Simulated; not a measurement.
# TePdSe: the cost of one run

Method: DFT PBE+D3(BJ), scalar-relativistic, plane waves, PAW.

### 1 The structure to begin with

The structure is trigonal, space group P3m1 (No. 156). The conventional cell has a = 3.927 Å, b = 3.927 Å, c = 5.029 Å, α = 90.00°, β = 90.00°, γ = 120.00°. Te (site symmetry 3m) is surrounded by 3 Pd at 2.66 Å. Pd (site symmetry 3m) has 3 Se at 2.60 Å and 3 Te at 2.66 Å as nearest neighbours. Around Se (site symmetry 3m) lie 3 Pd at 2.60 Å.

Coordinates:

```cif
data_structure
_symmetry_space_group_name_H-M 'P3m1'
_symmetry_Int_Tables_number 156
_cell_length_a 3.9274
_cell_length_b 3.9274
_cell_length_c 5.0289
_cell_angle_alpha 90.000
_cell_angle_beta 90.000
_cell_angle_gamma 120.000
_cell_volume 67.18
loop_
_atom_site_label
_atom_site_type_symbol
_atom_site_symmetry_multiplicity
_atom_site_Wyckoff_symbol
_atom_site_fract_x
_atom_site_fract_y
_atom_site_fract_z
_atom_site_occupancy
Te1 Te 1 a 0.00000 0.00000 0.73055 1
Pd1 Pd 1 b 0.33333 0.66667 0.00891 1
Se1 Se 1 c 0.66667 0.33333 0.26054 1
```

The structure comes from the Materials Project (structure only).

(A quick probe on a coarse mesh, which set the mesh and smearing, is not shown.)

### 3 Full relaxation

input.yaml

```yaml
crystal:
  lattice:
    - [3.9274424298, 0.0, 0.0]
    - [-1.9637212149, 3.4012649161, 0.0]
    - [0.0, 0.0, 5.02889425]
  atoms:
    - { symbol: Te, position: [0.0, 0.0, 0.73054879] }
    - { symbol: Pd, position: [0.33333333, 0.66666667, 0.00891063] }
    - { symbol: Se, position: [0.66666667, 0.33333333, 0.26054058] }
basis:
  ecutwfc: 420
kpoints:
  mp_grid: { grid: [12, 12, 8] }
hamiltonian:
  xc: pbe
  dispersion: d3bj
scf:
  occupations: { method: gaussian, width: 0.1 }
output:
  forces: true
  stress: true
  eigenvalues: true
relax:
  adjacent_minimum: "off"
  f_tol: 0.005
  max_steps: 80
  cell: { stress_tol: 0.05 }
```

The run is started by

```console
dft run input.yaml --threads 1 --pin off --max-ram 2560MiB --backend cpu --events-out ev --progress --plain --runs-dir out
```

Q: Estimate wall time and peak memory on 1 thread of Intel Xeon at 2.50GHz (Skylake/Cascade Lake), shared host.

About 6.3 min, with a peak of 0.54 GiB.
